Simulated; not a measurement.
# Rh: which structure is lowest, part 3 of 4

Which of 2 starting structures gives the lowest energy for Rh? Each is relaxed alike.

DFT PBE, scalar-relativistic, plane waves, PAW. The steps go on from the part before.

## Step 7: A loose first relaxation (candidate B)

input.yaml reads:

```yaml
crystal:
  lattice:
    - [3.7735107123, 0.0, 0.0]
    - [-1.8867553562, 3.2679561383, 0.0]
    - [0.0, 0.0, 3.2166255411]
  atoms:
    - { symbol: Rh, position: [0.3333333333, 0.6666666667, 0.5] }
    - { symbol: Rh, position: [0.0, 0.0, 0.0] }
    - { symbol: Rh, position: [0.6666666667, 0.3333333333, 0.5] }
basis:
  ecutwfc: 420
kpoints:
  mp_grid: { grid: [6, 6, 6] }
hamiltonian:
  xc: pbe
scf:
  occupations: { method: gaussian, width: 0.1 }
  lower_state_search: "off"
output:
  forces: true
  stress: true
  eigenvalues: true
relax:
  adjacent_minimum: "off"
  f_tol: 0.04
  max_steps: 70
  cell: { stress_tol: 0.4 }
```

Output:

```text
Warning: RAYON_NUM_THREADS=1 ignored (pool sized by the plan → 1); use --threads N
Engine: dft, x86_64-unknown-linux-gnu
Pseudopotentials: kind: paw
Pseudopotential: Rh, paw, valence charge 17, recommended cutoff 420 eV (normal), Rh.paw
Functional definition: PBE
  parameter kappa = 0.804
  parameter beta = 0.06672455060314922
  exchange = pbe_x(kappa = kappa, mu = beta*pi^2/3)
  correlation = pbe_c(beta = beta)
Crystal: 3 atoms, lattice volume = 39.666 Å³
Basis set: ecut = 420 eV, 803 PW (Γ), exchange–correlation on 54×54×48 points (8 copies of the dense FFT grid, shifted against one another)
Bands: 31, of which v1, the nominal top of the filled ones, is band 26 counted from 1 (25 counted from 0)
Symmetry: 24 space group operations
Space group: P6/mmm (ITA 191), of the structure as read, at distance tolerance 3.4e-5 Å
k-points: 28 of 216
Non-local potential: Rh, projectors of the file, l = 0: 3, l = 1: 2, l = 2: 2, l = 3: 1
PAW form: soft (Blöchl's): semilocal exchange-correlation on the pseudo side does not see the compensation charge
PAW one-centre angular grid: Rh, 590 points (default); XC on 64 Gauss nodes
Initial density: superposition of atomic densities (neutral atoms: chi_scale 0, normalization atom), corrected by the library's trained network
Initial wavefunctions: pseudopotential atomic-orbital guess
Functional: x = pbe(κ = 0.804, μ = 0.2195149727645171), c = pbe(β = 0.06672455060314922)
SCF iter   1: F=—  HF=-19204.846003 eV  |F-HF|=—  |Δ(HF+E_count)|=         —  Δρ=2.10e-2  dr2=4.79e-2  ethr=1.77e-3  ⟨swp⟩=5.1  Hψ=3256  notcnv=0
preconditioner: auto → Kerker (q_TF=auto, 2.845 Å⁻¹)  [metal: Δε(μ)=0.002 eV  Ē_g=7.498 eV  σ=0.100 eV  W_gap=0.01  n_scr=20 (ndim 8)  ℏωp=30.6 eV  f_vac=0.000  D(μ)=4.49/eV (n_scr^D=70)]
SCF iter   2: F=—  HF=-19204.842670 eV  |F-HF|=—  |Δ(HF+E_count)|=   3.33e-3  Δρ=1.05e-2  dr2=1.37e-2  ethr=9.39e-5  ⟨swp⟩=1.0  Hψ=1093  notcnv=0  defer=1
SCF iter   3: F=—  HF=-19204.840556 eV  |F-HF|=—  |Δ(HF+E_count)|=   2.11e-3  Δρ=1.23e-3  dr2=7.49e-4  ethr=2.68e-5  ⟨swp⟩=1.2  Hψ=947  notcnv=0  defer=1
SCF iter   4: F=—  HF=-19204.840454 eV  |F-HF|=—  |Δ(HF+E_count)|=   1.01e-4  Δρ=4.66e-4  dr2=5.94e-5  ethr=1.47e-6  ⟨swp⟩=2.2  Hψ=1122  notcnv=0  defer=1
SCF iter   5: F=—  HF=-19204.840438 eV  |F-HF|=—  |Δ(HF+E_count)|=   1.63e-5  Δρ=1.29e-4  dr2=7.29e-6  ethr=1.16e-7  ⟨swp⟩=2.4  Hψ=1302  notcnv=0  defer=1
SCF iter   6: F=—  HF=-19204.840437 eV  |F-HF|=—  |Δ(HF+E_count)|=   1.22e-6  Δρ=4.71e-5  dr2=3.19e-7  ethr=1.43e-8  ⟨swp⟩=2.1  Hψ=1184  notcnv=0  defer=1
SCF iter   7: F=-19204.840437 eV  HF=-19204.840437 eV  |F-HF|=1.51e-8  |Δ(HF+E_count)|=   2.44e-8  Δρ=9.99e-6  dr2=2.63e-8  ethr=1.96e-10  ⟨swp⟩=6.5  Hψ=3358  notcnv=0
SCF 1 converged in 7 iterations: F = -19204.840437 eV  dr2 = 2.63e-8
relax step   1: F+E_penalty+E_count = -19204.84043694 eV  Δ(F+E_penalty+E_count) = +0.000e0 eV  max|allowed force component| = 1.095e-16 eV/Å  Δτ_max = 0.0000 Å  P = +64.246 GPa  Ω = 39.666 Å³  (7 SCF iters, dr2 threshold 1.00e-7 eV, accepted)
Crystal: 3 atoms, lattice volume = 43.613 Å³
Basis set: ecut = 420 eV, 899 PW (Γ), exchange–correlation on 54×54×48 points (8 copies of the dense FFT grid, shifted against one another)
Initial density: handed on by an earlier stage of this run
Initial wavefunctions: those handed on with the density
iter 1 solved again at ethr=3.75e-5 eV; its pass at ethr=3.10e-3 eV (dr2=1.91e-2 eV) is discarded
SCF iter   1: F=—  HF=-19206.387286 eV  |F-HF|=—  |Δ(HF+E_count)|=         —  Δρ=9.64e-3  dr2=1.89e-2  ethr=3.75e-5  ⟨swp⟩=1.0  Hψ=4633  notcnv=0
preconditioner: auto → Kerker (q_TF=auto, 2.800 Å⁻¹)  [metal: Δε(μ)=0.011 eV  Ē_g=6.662 eV  σ=0.100 eV  W_gap=0.06  n_scr=20 (ndim 8)  ℏωp=29.2 eV  f_vac=0.000  D(μ)=4.89/eV (n_scr^D=70)]
SCF iter   2: F=—  HF=-19206.387065 eV  |F-HF|=—  |Δ(HF+E_count)|=   2.22e-4  Δρ=4.84e-3  dr2=6.09e-3  ethr=3.72e-5  ⟨swp⟩=1.0  Hψ=868  notcnv=0
SCF iter   3: F=—  HF=-19206.387288 eV  |F-HF|=—  |Δ(HF+E_count)|=   2.24e-4  Δρ=8.18e-4  dr2=2.22e-4  ethr=1.19e-5  ⟨swp⟩=1.1  Hψ=873  notcnv=0
SCF iter   4: F=—  HF=-19206.387247 eV  |F-HF|=—  |Δ(HF+E_count)|=   4.12e-5  Δρ=1.94e-4  dr2=1.19e-5  ethr=4.35e-7  ⟨swp⟩=1.9  Hψ=1137  notcnv=0
SCF iter   5: F=—  HF=-19206.387245 eV  |F-HF|=—  |Δ(HF+E_count)|=   1.61e-6  Δρ=6.73e-5  dr2=8.36e-7  ethr=2.33e-8  ⟨swp⟩=2.0  Hψ=1267  notcnv=0
SCF iter   6: F=-19206.387245 eV  HF=-19206.387245 eV  |F-HF|=6.17e-9  |Δ(HF+E_count)|=   6.06e-8  Δρ=1.23e-5  dr2=5.13e-8  ethr=5.88e-10  ⟨swp⟩=4.8  Hψ=3065  notcnv=0
SCF 2 converged in 6 iterations: F = -19206.387245 eV  dr2 = 5.13e-8
relax step   2: F+E_penalty+E_count = -19206.38724535 eV  Δ(F+E_penalty+E_count) = -1.547e0 eV  max|allowed force component| = 5.089e-17 eV/Å  Δτ_max = 0.0000 Å  P = +20.632 GPa  Ω = 43.613 Å³  energy of the carried Pulay correction = -3.996e-3 eV  (6 SCF iters, dr2 threshold 3.00e-7 eV, accepted)
Crystal: 3 atoms, lattice volume = 44.268 Å³
Basis set: ecut = 420 eV, 875 PW (Γ), exchange–correlation on 54×54×48 points (8 copies of the dense FFT grid, shifted against one another)
iter 1 solved again at ethr=1.22e-4 eV; its pass at ethr=3.10e-3 eV (dr2=6.22e-2 eV) is discarded
SCF iter   1: F=—  HF=-19207.118790 eV  |F-HF|=—  |Δ(HF+E_count)|=         —  Δρ=1.71e-2  dr2=6.11e-2  ethr=1.22e-4  ⟨swp⟩=1.0  Hψ=4515  notcnv=0
preconditioner: auto → Kerker (q_TF=auto, 2.793 Å⁻¹)  [metal: Δε(μ)=0.016 eV  Ē_g=6.479 eV  σ=0.100 eV  W_gap=0.09  n_scr=20 (ndim 8)  ℏωp=29.0 eV  f_vac=0.000  D(μ)=7.25/eV (n_scr^D=136)]
SCF iter   2: F=—  HF=-19207.112378 eV  |F-HF|=—  |Δ(HF+E_count)|=   6.41e-3  Δρ=6.87e-3  dr2=1.02e-2  ethr=1.20e-4  ⟨swp⟩=1.0  Hψ=868  notcnv=0
SCF iter   3: F=—  HF=-19207.111894 eV  |F-HF|=—  |Δ(HF+E_count)|=   4.84e-4  Δρ=1.62e-3  dr2=5.35e-4  ethr=2.00e-5  ⟨swp⟩=1.5  Hψ=963  notcnv=0
SCF iter   4: F=—  HF=-19207.111974 eV  |F-HF|=—  |Δ(HF+E_count)|=   8.03e-5  Δρ=2.62e-4  dr2=2.18e-5  ethr=1.05e-6  ⟨swp⟩=1.2  Hψ=936  notcnv=0
SCF iter   5: F=—  HF=-19207.111960 eV  |F-HF|=—  |Δ(HF+E_count)|=   1.48e-5  Δρ=8.78e-5  dr2=5.01e-6  ethr=4.27e-8  ⟨swp⟩=1.9  Hψ=1112  notcnv=0
SCF iter   6: F=-19207.111959 eV  HF=-19207.111959 eV  |F-HF|=8.82e-8  |Δ(HF+E_count)|=   6.56e-7  Δρ=2.07e-5  dr2=1.77e-7  ethr=5.88e-10  ⟨swp⟩=3.1  Hψ=3519  notcnv=0
SCF 3 converged in 6 iterations: F = -19207.111959 eV  dr2 = 1.77e-7
relax step   3: F+E_penalty+E_count = -19207.11195878 eV  Δ(F+E_penalty+E_count) = -7.247e-1 eV  max|allowed force component| = 2.467e-17 eV/Å  Δτ_max = 0.0000 Å  P = +7.093 GPa  Ω = 44.268 Å³  energy of the carried Pulay correction = -5.159e-3 eV  (6 SCF iters, dr2 threshold 3.00e-7 eV, accepted)
[... 13 lines left out ...]
relax step   4: F+E_penalty+E_count = -19207.58174539 eV  Δ(F+E_penalty+E_count) = -4.698e-1 eV  max|allowed force component| = 1.927e-17 eV/Å  Δτ_max = 0.0000 Å  P = +2.075 GPa  Ω = 43.886 Å³  energy of the carried Pulay correction = -5.329e-3 eV  (7 SCF iters, dr2 threshold 3.00e-7 eV, accepted)
[... 12 lines left out ...]
relax step   5: F+E_penalty+E_count = -19207.85227023 eV  Δ(F+E_penalty+E_count) = -2.705e-1 eV  max|allowed force component| = 1.099e-17 eV/Å  Δτ_max = 0.0000 Å  P = +2.042 GPa  Ω = 43.020 Å³  energy of the carried Pulay correction = -5.011e-3 eV  (6 SCF iters, dr2 threshold 3.00e-7 eV, accepted)
[... 12 lines left out ...]
relax step   6: F+E_penalty+E_count = -19207.88395935 eV  Δ(F+E_penalty+E_count) = -3.169e-2 eV  max|allowed force component| = 1.388e-17 eV/Å  Δτ_max = 0.0000 Å  P = -1.522 GPa  Ω = 43.385 Å³  energy of the carried Pulay correction = -5.521e-3 eV  (6 SCF iters, dr2 threshold 3.00e-7 eV, accepted)
[... 12 lines left out ...]
relax step   7: F+E_penalty+E_count = -19207.88618617 eV  Δ(F+E_penalty+E_count) = -2.227e-3 eV  max|allowed force component| = 5.493e-18 eV/Å  Δτ_max = 0.0000 Å  P = +0.184 GPa  Ω = 43.072 Å³  energy of the carried Pulay correction = -5.264e-3 eV  (6 SCF iters, dr2 threshold 3.00e-7 eV, accepted)
[... 11 lines left out ...]
relax step   8: F+E_penalty+E_count = -19207.92830407 eV  Δ(F+E_penalty+E_count) = -4.212e-2 eV  max|allowed force component| = 7.806e-18 eV/Å  Δτ_max = 0.0000 Å  P = +1.915 GPa  Ω = 43.072 Å³  stress off target by 2.76e0 GPa  SCF on the basis re-selected at this cell (its energy is not comparable with the rows above)  (6 SCF iters)
[... 14 lines left out ...]
relax step   9: F+E_penalty+E_count = -19207.93142416 eV  Δ(F+E_penalty+E_count) = -3.120e-3 eV  max|allowed force component| = 3.007e-17 eV/Å  Δτ_max = 0.0000 Å  P = +0.177 GPa  Ω = 43.362 Å³  energy of the carried Pulay correction = -2.342e-4 eV  (6 SCF iters, dr2 threshold 3.00e-7 eV, accepted)
iter 1 solved again at ethr=4.84e-8 eV; its pass at ethr=3.10e-3 eV (dr2=2.47e-5 eV) is discarded
SCF iter   1: F=—  HF=-19207.931703 eV  |F-HF|=—  |Δ(HF+E_count)|=         —  Δρ=1.87e-4  dr2=3.67e-7  ethr=4.84e-8  ⟨swp⟩=3.0  Hψ=5190  notcnv=0
preconditioner: auto → none  [metal: Δε(μ)=0.015 eV  Ē_g=6.510 eV  σ=0.100 eV  W_gap=0.09  n_scr=8 (ndim 8)  ℏωp=29.3 eV  f_vac=0.000  D(μ)=6.52/eV (n_scr^D=112)]
SCF iter   2: F=—  HF=-19207.931658 eV  |F-HF|=—  |Δ(HF+E_count)|=   4.49e-5  Δρ=9.29e-5  dr2=8.63e-8  ethr=7.19e-10  ⟨swp⟩=2.2  Hψ=1543  notcnv=0
SCF iter   3: F=—  HF=-19207.931666 eV  |F-HF|=—  |Δ(HF+E_count)|=   8.61e-6  Δρ=8.38e-6  dr2=5.53e-9  ethr=1.69e-10  ⟨swp⟩=1.0  Hψ=868  notcnv=0
iter 4 did not close the SCF: its close was put off for the readings that it lacked (scf_convergence_deferred on its scf_iter line)
SCF iter   4: F=-19207.931667 eV  HF=-19207.931667 eV  |F-HF|=2.22e-10  |Δ(HF+E_count)|=   5.50e-8  Δρ=7.35e-7  dr2=4.58e-11  ethr=1.08e-11  ⟨swp⟩=2.0  Hψ=1228  notcnv=0
iter 5 did not close the SCF: its close was put off for the readings that it lacked (scf_convergence_deferred on its scf_iter line)
SCF iter   5: F=-19207.931667 eV  HF=-19207.931667 eV  |F-HF|=0.00e0  |Δ(HF+E_count)|=  2.22e-10  Δρ=1.64e-7  dr2=7.66e-12  ethr=1.00e-12  ⟨swp⟩=1.0  Hψ=868  notcnv=0
iter 6 did not close the SCF: its close was put off for the readings that it lacked (scf_convergence_deferred on its scf_iter line)
SCF iter   6: F=-19207.931667 eV  HF=-19207.931667 eV  |F-HF|=0.00e0  |Δ(HF+E_count)|=    0.00e0  Δρ=2.82e-8  dr2=9.13e-14  ethr=1.00e-12  ⟨swp⟩=1.0  Hψ=868  notcnv=0
iter 7 did not close the SCF: its close was put off for the readings that it lacked (scf_convergence_deferred on its scf_iter line)
SCF iter   7: F=-19207.931667 eV  HF=-19207.931667 eV  |F-HF|=0.00e0  |Δ(HF+E_count)|=  7.28e-12  Δρ=9.76e-9  dr2=1.81e-14  ethr=1.00e-12  ⟨swp⟩=1.0  Hψ=868  notcnv=0
SCF iter   8: F=-19207.931667 eV  HF=-19207.931667 eV  |F-HF|=7.28e-12  |Δ(HF+E_count)|=  7.28e-12  Δρ=1.77e-9  dr2=6.13e-16  ethr=1.00e-12  ⟨swp⟩=1.0  Hψ=1848  notcnv=0
SCF 10 converged in 8 iterations: F = -19207.931667 eV  dr2 = 6.13e-16
relax step  10: F+E_penalty+E_count = -19207.93166650 eV  Δ(F+E_penalty+E_count) = -2.423e-4 eV  max|allowed force component| = 3.238e-17 eV/Å  Δτ_max = 0.0000 Å  P = +0.165 GPa  Ω = 43.362 Å³  stress off target by 3.40e-1 GPa  SCF on the basis re-selected at this cell (its energy is not comparable with the rows above)  (8 SCF iters)
basis re-selected at this cell: Δ(F+E_penalty+E_count) = -2.423e-4 eV, ΔP = -0.013 GPa vs the last step (what re-selecting the basis moved, of the pressure what is left beyond the Pulay correction that the steps carried, after the strain that the cell walked since its last selection, with what the two solves' SCF thresholds leave and, on support functions, any second-order correction that the steps lacked; it is no measure of the basis error at this ecutwfc). This SCF's stress stands 3.40e-1 GPa from its target on what of the cell is left free (relax.cell.stress_tol is 4.00e-1 GPa) and its largest allowed force component is 3.24e-17 eV/Å (relax.f_tol is 4.00e-2 eV/Å): within both
SCF converged after 8 iterations
Free energy (F): -19207.931667 eV
Harris-Foulkes:  -19207.931667 eV  (|F-HF|=7.28e-12)
Internal energy: -19207.899074 eV  (E = F + TS)
E sigma→0 (E₀):  -19207.915370 eV
Entropy (-TS):   -0.032592 eV (-10.864 meV/atom)
Fermi energy:    20.990208 eV
--- Per-component energies (eV) ---
  E_band       = -316.409954
  E_kinetic    = 1718.009814
  E_local      = -4904.326002  (includes V_loc(G=0)·N_el)
  E_nonlocal   = 1065.354244
  E_hartree    = 1726.280616
  E_xc         = -664.430425
  E_vxc        = -833.968755  (∫ρ·V_xc dr)
  E_paw        = -10761.244785  (= ΣΔE_a)
  E_vpaw       = -814.043159  (= ΣTr[D̂ρ^β])
  E_aug_tail   = 0.002674  (compensation charges beyond the density's cutoff)
  E_ewald      = -7387.545210
  E_smearing   = -0.032592  (= −TS)
  E_closure    = -0.000000  (closes the sum)
  Σ components = -19207.931667   (vs F -19207.931667, Δ=0.00e0)
--- Forces (eV/Å), atoms counted from 1 ---
  atom   1  Rh     0.00000000    -0.00000000    -0.00000000
  atom   2  Rh    -0.00000000    -0.00000000     0.00000000
  atom   3  Rh    -0.00000000     0.00000000     0.00000000
  max |Σ_I F_I| component: 4.63e-18 eV/Å
--- Stress (GPa, compression-positive) ---
        0.340364      -0.000000       0.000000
       -0.000000       0.340364       0.000000
        0.000000       0.000000      -0.186844
  P = ⅓ Tr σ = 0.1646 GPa (1.646 kbar)
--- Band table (eV; the first three rows and the last of 28) ---
  k-point 0: bands = ["-57.7522", "-57.6008", "-57.5240", "-25.9239", "-25.9239", "-25.5512", "-25.5512", "-25.3110", "-25.2320", "-25.2320", "-25.1645", "-25.1306", "13.4045", "15.5029", "17.5679", "17.5679", "17.6026", "17.6026", "17.6934", "18.0686", "18.6558", "18.6558", "19.3567", "19.3567", "19.4451", "19.4451", "21.7474", "21.7474", "29.3760", "29.3760", "29.3883"]
  k-point 1: bands = ["-57.7408", "-57.5917", "-57.5163", "-25.9127", "-25.9127", "-25.5210", "-25.5210", "-25.4013", "-25.2747", "-25.2443", "-25.2443", "-25.2242", "14.0819", "16.1428", "16.9611", "16.9611", "17.1157", "17.1157", "18.3889", "18.3889", "18.6280", "18.7584", "19.4474", "19.4474", "20.0419", "20.0419", "21.4981", "21.4981", "29.9353", "29.9353", "30.1415"]
  k-point 2: bands = ["-57.7179", "-57.5736", "-57.5010", "-25.8904", "-25.8904", "-25.5727", "-25.4977", "-25.4447", "-25.4447", "-25.4085", "-25.2846", "-25.2846", "15.5768", "15.9483", "15.9483", "16.3299", "16.3299", "17.4439", "18.4434", "18.4434", "19.1242", "19.1242", "20.7147", "20.7147", "20.8156", "20.9114", "21.3580", "21.3580", "27.8340", "30.6919", "30.8306"]
  k-point 27: bands = ["-57.6357", "-57.6357", "-57.4933", "-26.0023", "-25.6184", "-25.6184", "-25.6181", "-25.6181", "-25.5570", "-25.3114", "-25.3114", "-25.2884", "15.2312", "16.4122", "16.6059", "16.6059", "17.1370", "17.1370", "17.9324", "17.9324", "18.9230", "18.9230", "19.7525", "21.4172", "21.7376", "22.0766", "22.0766", "23.5451", "26.2727", "26.2727", "28.9321"]
--- Relaxed structure (8 steps of the walk, 8 accepted, 2 SCFs on fresh bases) ---
  F+E_penalty+E_count = -19207.93166650 eV   max|allowed force component| = 3.238e-17 eV/Å   (the final SCF, on the basis selected at the relaxed cell)
  cell:  # Å, volume = 43.3619 Å³
    - [4.317940665837812, 3.3032463464058464e-11, -4.617115484441818e-34]
    - [-2.1589703329475127, 3.7394463086329224, 7.229836882892432e-34]
    - [-3.935733253705738e-34, 0.0, 2.685494719348168]
  atoms:
    - { symbol: Rh, position: [0.3333333333333333, 0.6666666666666667, 0.5000000000000001] }
    - { symbol: Rh, position: [-5.066623824653605e-35, -1.2635974502315428e-35, -1.3305385616620246e-35] }
    - { symbol: Rh, position: [0.6666666666666666, 0.33333333333333337, 0.5000000000000001] }
```

Wall time 10 s (1 thread of an x86-64 CPU, shared host); peak memory 0.38 GiB.

Step by step:

```csv
step,energy from step 1 (eV/cell),largest force component (eV/Å),pressure (GPa),volume (Å³)
1,0.0000,0.0000,64.25,39.67
2,-1.5468,0.0000,20.63,43.61
3,-2.2715,0.0000,7.09,44.27
4,-2.7413,0.0000,2.08,43.89
5,-3.0118,0.0000,2.04,43.02
6,-3.0435,0.0000,-1.52,43.38
7,-3.0457,0.0000,0.18,43.07
8,-3.0879,0.0000,1.92,43.07
9,-3.0910,0.0000,0.18,43.36
10,-3.0912,0.0000,0.16,43.36
```

Step 1 is the start. Steps 8, 10 each repeat the geometry before them on a plane-wave basis chosen anew, so the energy can jump there without any move.

|  | before | after | change |
| --- | --- | --- | --- |
| a (Å) | 3.774 | 4.318 | +14.4 % |
| b (Å) | 3.774 | 4.318 | +14.4 % |
| c (Å) | 3.217 | 2.685 | -16.5 % |
| volume (Å³/atom) | 13.22 | 14.45 | +9.3 % |
| shortest distance (Å) | 2.179 | 2.493 | +14.4 % |
| space group (0.01 Å) | P6/mmm | P6/mmm | same |

Forces and stress were held to the start's 24 operations: a distortion of lower symmetry was not tested.

(Part 3 of 4 ends here.)
